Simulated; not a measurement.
**GeS (SMILES [S+]#[Ge-]): HF/STO-3G**

What is the energy change on altering one bond length of GeS at HF/STO-3G? 

The results are computed with an electronic-structure code.

58 further runs of the same task are left out: 29 that didn't finish, 29 set aside as unsound or not needed.

### Step 1. The molecule

GeS: 2 atoms, total charge 0, spin state singlet. SMILES: `[S+]#[Ge-]`. Geometry: the measured bond length.

Bond lengths: S1–Ge2 2.012 Å.

### Step 2. The energy at HF/STO-3G

The input, job.yaml:

```yaml
crystal:
  periodic: [false, false, false]
  atoms:
    - {symbol: S, position_ang: [0.000000, 0.000000, 0.000000]}
    - {symbol: Ge, position_ang: [0.000000, 0.000000, 2.012086]}
basis:
  gaussian: {orbitals: STO-3G}
hamiltonian: {xc: hf}
accuracy: high
```

Command:

```
$ dft run job.yaml --threads 1 --pin off --max-ram 2610MiB --events-out events.jsonl --progress --plain --runs-dir runs
```

The program printed:

```text
Warning: RAYON_NUM_THREADS=1 ignored (pool sized by the plan → 1); use --threads N
Functional definition: HF
  name "HF"
  exchange = exact_x
  correlation = 0
374 factors; integrals over basis functions are off by at most 1.1e-8 eV
mean field evaluation 1: about -66526.9615 eV, gradient 2.1e1 eV
mean field evaluation 2: about -66526.9814 eV, gradient 2.1e1 eV
mean field evaluation 4: about -66529.3124 eV, gradient 1.3e0 eV
mean field evaluation 8: about -66529.3212 eV, gradient 1.5e-2 eV
mean field -66529.32124732 eV, -2444.9074606456 hartree, gradient 3.0e-8 eV, S^2 0.000000; 0 other end points of the search recorded, 0 dependent functions left out
reference -66529.32124732 eV, -2444.9074606456 hartree; 24, 24 occupied and 3, 3 virtual orbitals, 374 factors
Total energy: -66529.32124732 eV, -2444.9074606456 hartree
```

It took 0.18 s on 1 thread of Arm Neoverse V1, shared host.

### Step 3. The distorted shape

The input, input.yaml:

```yaml
crystal:
  periodic: [false, false, false]
  atoms:
    - {symbol: S, position_ang: [0.000000, 0.000000, -0.503014]}
    - {symbol: Ge, position_ang: [0.000000, 0.000000, 2.012086]}
basis:
  gaussian: {orbitals: STO-3G}
hamiltonian: {xc: hf}
accuracy: high
```

Command:

```
$ dft run input.yaml --threads 1 --pin off --max-ram 2610MiB --events-out events.jsonl --progress --plain --runs-dir runs
```

The program printed:

```text
Warning: RAYON_NUM_THREADS=1 ignored (pool sized by the plan → 1); use --threads N
[... 4 set-up lines as earlier in the session ...]
358 factors; integrals over basis functions are off by at most 1.1e-8 eV
mean field evaluation 1: about -66517.2316 eV, gradient 3.1e1 eV
mean field evaluation 2: about -66517.2543 eV, gradient 3.1e1 eV
mean field evaluation 4: about -66525.0376 eV, gradient 5.9e0 eV
mean field evaluation 8: about -66525.3028 eV, gradient 9.0e-2 eV
mean field evaluation 16: about -66525.2962 eV, gradient 6.6e-9 eV
mean field evaluation 32: about -66510.0845 eV, gradient 7.4e0 eV
mean field -66525.29622742 eV, -2444.7595438924 hartree, gradient 7.1e-9 eV, S^2 0.000000; 0 other end points of the search recorded, 0 dependent functions left out
reference -66525.29622742 eV, -2444.7595438924 hartree; 24, 24 occupied and 3, 3 virtual orbitals, 358 factors
Total energy: -66525.29622742 eV, -2444.7595438924 hartree
```

It took 0.24 s on 1 thread of Arm Neoverse V1, shared host.

### Step 4. Summary of results

Level: HF/STO-3G.

| quantity | value |
| --- | --- |
| first shape: total energy | -2444.90746 Eh |
| distorted shape: total energy | -2444.75954 Eh |
| energy change with the S1–Ge2 bond stretched from 2.012 to 2.515 Å | 4.025 eV |

**Reading.** With the S1–Ge2 bond stretched from 2.012 to 2.515 Å the energy rises by 4.03 eV (388 kJ/mol). The first shape isn't relaxed at this level, so the change isn't measured from a minimum. The minimal basis adds a large error of its own.
